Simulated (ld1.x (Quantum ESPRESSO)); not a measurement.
**Zinc: generating and testing an RRKJ potential**

Task: generate the file, and judge it by its errors in other configurations, its logarithmic derivatives, its ghosts and its cutoff.

Program: ld1.x (Quantum ESPRESSO) 7.5. Reference atom: PBEsol, scalar-relativistic, spherical and spin-unpolarised. All values are calculated.

## (1) The design

Typed settings, in words:

| Quantity | Value |
| --- | --- |
| element | zinc (Zn, Z = 30) |
| type | norm-conserving RRKJ (Kleinman–Bylander form) |
| frozen core | [Ar] |
| valence charge | 12 |
| reference configuration | 3d10 4s2 4p0 |
| partial waves | 4s (bound): rc 1.75 bohr; 4p (bound, empty): rc 1.95 bohr; 3d (bound): rc 1.00 bohr |
| local potential | all-electron potential smoothed inside 0.80 bohr (lloc = -1) |
| core correction | a·sin(br)/r model core, default radius (core density twice the valence density) |

The outer shells as boxes (Hund's rule for the drawing; the calculation is spin-unpolarised):

```
[Ar] core
3d [↑↓][↑↓][↑↓][↑↓][↑↓]
4s [↑↓]
4p [  ][  ][  ]
```

The nodes and maxima of the atom's own shells, from an earlier all-electron run, set the scale for the radii.

All-electron outer shells of the reference configuration (PBEsol, scalar-relativistic, ld1.x):

```json
{"shell": "3s", "level (eV)": "-128.92", "outermost node (bohr)": "0.28", "outermost maximum (bohr)": "0.59"}
{"shell": "3p", "level (eV)": "-83.26", "outermost node (bohr)": "0.25", "outermost maximum (bohr)": "0.59"}
{"shell": "3d", "level (eV)": "-10.17", "outermost node (bohr)": "–", "outermost maximum (bohr)": "0.56"}
{"shell": "4s", "level (eV)": "-6.00", "outermost node (bohr)": "0.85", "outermost maximum (bohr)": "2.09"}
{"shell": "4p", "level (eV)": "-1.07", "outermost node (bohr)": "0.92", "outermost maximum (bohr)": "3.04"}
```

## (2) Generating the potential

Input file Zn.in:

```
 &input
   title='Zn', zed=30., rel=1, dft='PBESOL', iswitch=3,
   config='[Ar] 3d10 4s2 4p0',
   nld=3, rlderiv=2.15, eminld=-3.0, emaxld=5.0, deld=0.02
 /
 &inputp
   pseudotype=2, tm=.false., rho0=0.001, lloc=-1, rcloc=0.80,
   nlcc=.true.,
   file_pseudopw='Zn.UPF', file_wfcaegen='ae.wfc', file_wfcncgen='nc.wfc', file_beta='beta', file_chi='chi'
 /
3
4S  1  0   2.00   0.00  1.75  1.75  0.0
4P  2  1   0.00   0.00  1.95  1.95  0.0
3D  3  2  10.00   0.00  1.00  1.00  0.0
 &test
   configts(1)='3d10 4s2 4p0'
 /
```

Command:

```bash
$ ld1.x < Zn.in > Zn.out
```

What the program wrote to Zn.out (without the banner and most projector matrices):

```text
     Program LD1 v.7.5
     --------------------------- All-electron run ----------------------------

     Zn
     scalar relativistic calculation

     atomic number is 30.00
     dft =PBESOL   lsd =0 sic =0 latt =0  beta=0.20 tr2=1.0E-14
     Exchange-correlation= PBESOL
                           (   1   4  10   8   0   0   0)
     mesh =1201 r(mesh) =  99.36527 a.u. xmin = -7.00 dx = 0.01250
     1 Ry =  13.60569312 eV, c = 137.03599908

     n l     nl                  e(Ry)          e(Ha)          e(eV)
     1 0     1S 1( 2.00)      -699.5044      -349.7522     -9517.2419
     2 0     2S 1( 2.00)       -85.0583       -42.5292     -1157.2776
     2 1     2P 1( 6.00)       -73.7533       -36.8766     -1003.4647
     3 0     3S 1( 2.00)        -9.4756        -4.7378      -128.9227
     3 1     3P 1( 6.00)        -6.1192        -3.0596       -83.2557
     3 2     3D 1(10.00)        -0.7474        -0.3737       -10.1684
     4 0     4S 1( 2.00)        -0.4408        -0.2204        -5.9977
     4 1     4P 1( 0.00)        -0.0790        -0.0395        -1.0753

     final scf error:  5.9E-15 reached in  28 iterations

     Etot =   -3589.203378 Ry,   -1794.601689 Ha,  -48833.599715 eV

     Ekin =    3645.971382 Ry,    1822.985691 Ha,   49605.967760 eV
     Encl =   -8652.161112 Ry,   -4326.080556 Ha, -117718.648944 eV
     Eh   =    1557.122957 Ry,     778.561478 Ha,   21185.737103 eV
     Exc  =    -140.136604 Ry,     -70.068302 Ha,   -1906.655635 eV

     normalization and overlap integrals

     s(1S/1S) =  1.000000  <r> =   0.0503  <r2> =    0.0034  r(max) =   0.0329
     s(2S/2S) =  1.000000  <r> =   0.2264  <r2> =    0.0604  r(max) =   0.1894
     s(2P/2P) =  1.000000  <r> =   0.1984  <r2> =    0.0483  r(max) =   0.1513
     s(3S/3S) =  1.000000  <r> =   0.6815  <r2> =    0.5371  r(max) =   0.5908
     s(3P/3P) =  1.000000  <r> =   0.7137  <r2> =    0.6024  r(max) =   0.5908
     s(3D/3D) =  1.000000  <r> =   0.9119  <r2> =    1.1332  r(max) =   0.5620
     s(4S/4S) =  1.000000  <r> =   2.6422  <r2> =    8.2026  r(max) =   2.0882
     s(4P/4P) =  1.000000  <r> =   4.2950  <r2> =   22.8714  r(max) =   3.0383

     ------------------------ End of All-electron run ------------------------

     --------------------- Generating NC pseudopotential ---------------------

      Generating local potential from pseudized AE potential:
      Matching radius rcloc =   0.8000

      Local pseudo, rcloc= 0.798 Estimated cut-off energy=    39.05 Ry

      Computing core charge for nlcc:

       r > 0.33 : true rho core
       r < 0.33 : rho core = a sin(br)/r    a=  58.21  b=   7.23

      Integrated core pseudo-charge :  11.02

      Wfc   4S  rcut= 1.731  Estimated cut-off energy=       13.98 Ry
      Using 4 Bessel functions for this wfc, rho(0) = 0.001
      This function has    0 nodes for 0 < r <    1.731

      Wfc   4P  rcut= 1.962  Estimated cut-off energy=       44.06 Ry
      This function has    0 nodes for 0 < r <    1.962

      Wfc   3D  rcut= 0.999  Estimated cut-off energy=      233.86 Ry
      This function has    0 nodes for 0 < r <    0.999

     ------------------- End of pseudopotential generation -------------------

     [... the all-electron block is printed once more ...]


     Computing logarithmic derivative in   2.15453
     Computing logarithmic derivative in   2.15453
     Computing the partial wave expansion
     R is outside the sphere for l=    0 j= 0.00
     R is outside the sphere for l=    1 j= 0.00
     R is outside the sphere for l=    2 j= 0.00

     ---------------------- Testing the pseudopotential ----------------------

     Zn
     scalar relativistic calculation

     atomic number is 30.00   valence charge is 12.00
     dft =PBESOL   lsd =0 sic =0 latt =0  beta=0.20 tr2=1.0E-14
     mesh =1201 r(mesh) =  99.36527 xmin = -7.00 dx = 0.01250

     n l     nl             e AE (Ry)        e PS (Ry)    De AE-PS (Ry)
     3 2     3D   1(10.00)       -0.74737       -0.74738        0.00001
     1 0     4S   1( 2.00)       -0.44082       -0.44082        0.00000
     2 1     4P   1( 0.00)       -0.07904       -0.07904       -0.00000

     eps = 9.5E-17  iter =  6

     Etot =   -3589.203378 Ry,   -1794.601689 Ha,  -48833.599715 eV
     Etotps =  -153.890443 Ry,     -76.945221 Ha,   -2093.786136 eV

     Ekin =     181.513408 Ry,      90.756704 Ha,    2469.615734 eV
     Encl =    -364.542574 Ry,    -182.271287 Ha,   -4959.854386 eV
     Ehrt =     120.031091 Ry,      60.015546 Ha,    1633.106194 eV
     Ecxc =     -54.484426 Ry,     -27.242213 Ha,    -741.298387 eV
     (Ecc =     -28.388651 Ry,     -14.194325 Ha,    -386.247273 eV)
     Epseu=     -36.407942 Ry,     -18.203971 Ha,    -495.355292 eV

     ---------------------- End of pseudopotential test ----------------------
```

It took 1.1 s on 1 thread of Neoverse-V2, shared host. This counts the later configuration tests of the new file too.

Partial waves on a coarse radial grid (AE all-electron, PS pseudo):

```csv
r (bohr),3d AE,3d PS
0.098,0.1172,0.0263
0.195,0.4283,0.1803
0.292,0.7252,0.4804
0.390,0.9226,0.8266
0.488,1.0165,1.0732
0.585,1.0342,1.1493
0.682,1.0054,1.0923
0.780,0.9506,0.9852
0.878,0.8838,0.8893
0.975,0.8141,0.8142
1.072,0.7453,0.7453
1.170,0.6791,0.6791
1.268,0.6173,0.6173
1.365,0.5611,0.5611
1.463,0.5092,0.5092
1.560,0.4626,0.4626
1.658,0.4199,0.4199
1.755,0.3817,0.3817
1.852,0.3472,0.3472
1.950,0.3156,0.3156
2.047,0.2874,0.2874
2.145,0.2615,0.2615
2.242,0.2384,0.2384
2.340,0.2172,0.2172
2.438,0.1980,0.1980
2.535,0.1807,0.1807
```

## (3) Transferability test

Input file Zn.test.in:

```
 &input
   title='Zn', zed=30., rel=1, dft='PBESOL', iswitch=2,
   config='[Ar] 3d10 4s2 4p0'
 /
 &test
   file_pseudo='Zn.UPF', nconf=8,
   configts(1)='3d10 4s2 4p0',
   configts(2)='3d10 4s1 4p0',
   configts(3)='3d10 4s0 4p0',
   configts(4)='3d9 4s0 4p0',
   configts(5)='3d9 4s2 4p0',
   configts(6)='3d10 4s0 4p2',
   configts(7)='3d8 4s0 4p0',
   configts(8)='3d10 4s1.5 4p0'
 /
```

Command:

```bash
$ ld1.x < Zn.test.in > Zn.test.out
```

Zn.test.out, the pseudopotential blocks, each with the warnings that came before it:

```text
     ---------------------- Testing the pseudopotential ----------------------

     Zn
     scalar relativistic calculation

     atomic number is 30.00   valence charge is 12.00
     dft =PBESOL   lsd =0 sic =0 latt =0  beta=0.20 tr2=1.0E-14
     mesh =1201 r(mesh) =  99.36527 xmin = -7.00 dx = 0.01250

     n l     nl             e AE (Ry)        e PS (Ry)    De AE-PS (Ry)
     3 2     3D   1(10.00)       -0.74737       -0.74738        0.00001
     1 0     4S   1( 2.00)       -0.44082       -0.44082        0.00000
     2 1     4P   1( 0.00)       -0.07904       -0.07904       -0.00000

     eps = 3.2E-15  iter = 19

     Etot =   -3589.203378 Ry,   -1794.601689 Ha,  -48833.599715 eV
     Etotps =  -153.890441 Ry,     -76.945221 Ha,   -2093.786115 eV

     Ekin =     181.513411 Ry,      90.756705 Ha,    2469.615763 eV
     Encl =    -364.542574 Ry,    -182.271287 Ha,   -4959.854387 eV
     Ehrt =     120.031091 Ry,      60.015546 Ha,    1633.106191 eV
     Ecxc =     -54.484426 Ry,     -27.242213 Ha,    -741.298387 eV
     (Ecc =     -28.388651 Ry,     -14.194325 Ha,    -386.247273 eV)
     Epseu=     -36.407943 Ry,     -18.203971 Ha,    -495.355295 eV

     ---------------------- End of pseudopotential test ----------------------

     Warning: n=2, l=1 expected 0 nodes, found 1
     ---------------------- Testing the pseudopotential ----------------------

     Zn
     [...]
     n l     nl             e AE (Ry)        e PS (Ry)    De AE-PS (Ry)
     3 2     3D   1(10.00)       -1.45468       -1.45001       -0.00467
     1 0     4S   1( 1.00)       -1.02785       -1.02939        0.00154
     2 1     4P   1( 0.00)       -0.56657       -0.58659        0.02002  !

     eps = 2.5E-15  iter = 12

     Etot =   -3588.475779 Ry,   -1794.237890 Ha,  -48823.700231 eV
     Etotps =  -153.162177 Ry,     -76.581088 Ha,   -2083.877576 eV
     dEtot_ae =       0.727599 Ry
     dEtot_ps =       0.728264 Ry,   Delta E=      -0.000666 Ry

     [...]
     ---------------------- End of pseudopotential test ----------------------

     ---------------------- Testing the pseudopotential ----------------------

     Zn
     [...]
     n l     nl             e AE (Ry)        e PS (Ry)    De AE-PS (Ry)
     3 2     3D   1(10.00)       -2.26633       -2.25647       -0.00986  !
     1 0     4S   1( 0.00)       -1.67795       -1.68425        0.00630  !
     2 1     4P   1( 0.00)       -1.13417       -1.41991        0.28574  !

     eps = 5.0E-15  iter = 12

     Etot =   -3587.127202 Ry,   -1793.563601 Ha,  -48805.351898 eV
     Etotps =  -151.809917 Ry,     -75.904958 Ha,   -2065.479141 eV
     dEtot_ae =       2.076176 Ry
     dEtot_ps =       2.080524 Ry,   Delta E=      -0.004348 Ry

     [...]
     ---------------------- End of pseudopotential test ----------------------

     Warning: n=1, l=0 expected 0 nodes, found 1
     ---------------------- Testing the pseudopotential ----------------------

     Zn
     [...]
     n l     nl             e AE (Ry)        e PS (Ry)    De AE-PS (Ry)
     3 2     3D   1( 9.00)       -3.72556       -3.74176        0.01620  !
     1 0     4S   1( 0.00)       -2.59338       -2.59338        0.00000
     2 1     4P   1( 0.00)       -1.93722       -1.93722        0.00000

     eps = 9.4E-15  iter = 11

     Etot =   -3584.149866 Ry,   -1792.074933 Ha,  -48764.843178 eV
     Etotps =  -148.831635 Ry,     -74.415818 Ha,   -2024.957559 eV
     dEtot_ae =       5.053512 Ry
     dEtot_ps =       5.058806 Ry,   Delta E=      -0.005293 Ry

     [...]
     ---------------------- End of pseudopotential test ----------------------

     ---------------------- Testing the pseudopotential ----------------------

     Zn
     [...]
     n l     nl             e AE (Ry)        e PS (Ry)    De AE-PS (Ry)
     3 2     3D   1( 9.00)       -1.93657       -1.96192        0.02536  !
     1 0     4S   1( 2.00)       -1.17029       -1.16473       -0.00556  !
     2 1     4P   1( 0.00)       -0.65881       -0.65881        0.00000

     eps = 2.5E-15  iter = 17

     Etot =   -3587.885309 Ry,   -1793.942655 Ha,  -48815.666476 eV
     Etotps =  -152.561340 Ry,     -76.280670 Ha,   -2075.702778 eV
     dEtot_ae =       1.318069 Ry
     dEtot_ps =       1.329101 Ry,   Delta E=      -0.011032 Ry

     [...]
     ---------------------- End of pseudopotential test ----------------------

     ---------------------- Testing the pseudopotential ----------------------

     Zn
     [...]
     n l     nl             e AE (Ry)        e PS (Ry)    De AE-PS (Ry)
     3 2     3D   1(10.00)       -1.04286       -1.03908       -0.00377
     1 0     4S   1( 0.00)       -0.62447       -0.62568        0.00121
     2 1     4P   1( 2.00)       -0.21070       -0.21089        0.00019

     eps = 7.4E-15  iter = 20

     Etot =   -3588.424042 Ry,   -1794.212021 Ha,  -48822.996307 eV
     Etotps =  -153.110070 Ry,     -76.555035 Ha,   -2083.168622 eV
     dEtot_ae =       0.779336 Ry
     dEtot_ps =       0.780371 Ry,   Delta E=      -0.001035 Ry

     [...]
     ---------------------- End of pseudopotential test ----------------------

     ---------------------- Testing the pseudopotential ----------------------

     Zn
     [...]
     n l     nl             e AE (Ry)        e PS (Ry)    De AE-PS (Ry)
     3 2     3D   1( 8.00)       -5.38835       -5.46101        0.07267  !
     1 0     4S   1( 0.00)       -3.61692       -3.61692        0.00000
     2 1     4P   1( 0.00)       -2.85998       -2.85998        0.00000

     eps = 2.9E-15  iter = 10

     Etot =   -3579.609029 Ry,   -1789.804514 Ha,  -48703.061946 eV
     Etotps =  -144.248512 Ry,     -72.124256 Ha,   -1962.600993 eV
     dEtot_ae =       9.594349 Ry
     dEtot_ps =       9.641929 Ry,   Delta E=      -0.047580 Ry

     [...]
     ---------------------- End of pseudopotential test ----------------------

     ---------------------- Testing the pseudopotential ----------------------

     Zn
     [...]
     n l     nl             e AE (Ry)        e PS (Ry)    De AE-PS (Ry)
     3 2     3D   1(10.00)       -1.08586       -1.08370       -0.00216
     1 0     4S   1( 1.50)       -0.72436       -0.72486        0.00050
     2 1     4P   1( 0.00)       -0.30877       -0.30898        0.00021

     eps = 4.9E-15  iter = 18

     Etot =   -3588.913068 Ry,   -1794.456534 Ha,  -48829.649846 eV
     Etotps =  -153.599996 Ry,     -76.799998 Ha,   -2089.834407 eV
     dEtot_ae =       0.290310 Ry
     dEtot_ps =       0.290445 Ry,   Delta E=      -0.000135 Ry

     [...]
     ---------------------- End of pseudopotential test ----------------------
```

Energies count from the reference configuration 3d10 4s2 4p0; the error is all-electron less pseudo. A star marks tests that logged a warning.

| valence configuration | charge | ΔE all-electron (eV) | error AE − PS (meV) |
| --- | --- | --- | --- |
| 3d10 4s1 4p0 * | +1 | 9.899 | -9.1 |
| 3d10 4s0 4p0 | +2 | 28.248 | -59 |
| 3d9 4s0 4p0 * | +3 | 68.757 | -72 |
| 3d9 4s2 4p0 | +1 | 17.933 | -150 |
| 3d10 4s0 4p2 | 0 | 10.603 | -14 |
| 3d8 4s0 4p0 | +4 | 130.538 | -647 |
| 3d10 4s1.5 4p0 | +0.5 | 3.950 | -1.8 |

## (4) Does it scatter like the atom?

Taken from the files of the generation run. The phase is arctan(r·u′/u) with u = r·R, unwrapped, with energies in Ry. A pole is an energy at which the radial function vanishes at the test radius. The pseudo phase is shifted by a multiple of π to meet the all-electron one at the reference energy. Levels narrower than the energy grid can be missing from the poles. The last column is the largest difference on the grid between −1 and +1 Ry.

| channel | radius (bohr) | reference (Ry) | poles AE | poles PS | window around the reference with phases within 0.05 rad (Ry) | largest difference near zero (rad) |
| --- | --- | --- | --- | --- | --- | --- |
| s | 2.15 | -0.44 | 2.50 | 2.28 | below 3.5 | 0.008 |
| p | 2.15 | -0.08 | 3.86 | 3.70 | the whole range | 0.004 |
| d | 2.15 | -0.75 | -0.58 | -0.58 | the whole range | 0.002 |

Phases (rad) along the scan:

```csv
E (Ry),s AE,s PS,p AE,p PS
-3.00,1.232,1.230,1.285,1.293
-2.52,1.183,1.180,1.256,1.258
-2.04,1.108,1.106,1.217,1.218
-1.56,0.984,0.981,1.163,1.163
-1.08,0.740,0.738,1.082,1.081
-0.60,0.197,0.197,0.946,0.946
-0.12,-0.613,-0.614,0.688,0.688
0.36,-1.090,-1.095,0.152,0.151
0.84,-1.308,-1.316,-0.588,-0.592
1.32,-1.424,-1.435,-1.044,-1.050
1.80,-1.498,-1.513,-1.265,-1.271
2.28,-1.551,-1.571,-1.386,-1.393
2.76,-1.592,-1.621,-1.463,-1.472
3.24,-1.628,-1.669,-1.518,-1.528
3.72,-1.662,-1.724,-1.560,-1.572
4.20,-1.695,-1.800,-1.596,-1.611
4.68,-1.732,-1.930,-1.628,-1.647
```

## (5) Cutoff and ghost test in a Bessel basis

This step uses the generator's waves and projectors in a separate script. Basis: spherical Bessel functions vanishing at 20 bohr, q² up to the cutoff; potential fixed at the reference.

All-electron valence levels (Ry): 4s -0.4408, 4p -0.0790, 3d -0.7474. The lowest levels of each channel (Ry) by cutoff; the last column sums, over occupied levels, occupation times the distance from the level at 400 Ry. A positive value at high cutoff is not a bound level.

```csv
cutoff (Ry),s #1,s #2,p #1,p #2,d #1,f #1,Σ f·Δε (mRy)
8,-0.9377,-0.3660,-0.0784,0.0512,0.0669,0.1149,8293.1
21,-10.7433,-0.4398,-0.0790,0.0511,0.0667,0.1149,8143.1
50,-19.1544,-0.4408,-1.5517,-0.0790,0.0659,0.1149,8133.7
90,-20.8625,-0.4408,-3.1534,-0.0790,-0.2683,0.1149,4791.6
180,-21.1060,-0.4408,-3.4636,-0.0790,-0.7469,0.1149,5.8
260,-21.1084,-0.4408,-3.4675,-0.0790,-0.7474,0.1149,0.5
350,-21.1084,-0.4408,-3.4676,-0.0790,-0.7474,0.1149,0.0
400,-21.1084,-0.4408,-3.4676,-0.0790,-0.7474,0.1149,0.0
```

The sum stays within 10 mRy from 180 Ry and within 1 mRy from 260 Ry. The sum leaves out empty levels, which can need more. Ghost test: ghost states, bound below the all-electron valence or empty levels of the same l: s at -287.2 eV, p at -47.2 eV.

## (6) Outcome

| quantity | value |
| --- | --- |
| cutoffs for 10 and 1 mRy, occupied levels | 180 Ry and 260 Ry |
| bound ghosts | s at -287.19 eV, p at -47.18 eV |
| largest test error (AE − PS) | -647 meV, for 3d8 4s0 4p0 |
| largest phase difference near zero energy, channels read | 0.008 rad |

A bound ghost (s, p) makes it unfit for use: electrons can fall into a state that the atom doesn't have. By total energies transferability is poor: the largest error is 647 meV on 130.5 eV, for 3d8 4s0 4p0. That test lies far up in energy; among those under 40 eV, nearer to bonding, the largest error is 150 meV. By its cutoff, 180 Ry for the looser tolerance, it is very hard. The slowest occupied level is 3d: taken alone it needs 180 Ry to come within 1 mRy, against 25 Ry for 4s. Near zero energy the phases of the channels with partial waves agree within 0.008 rad.
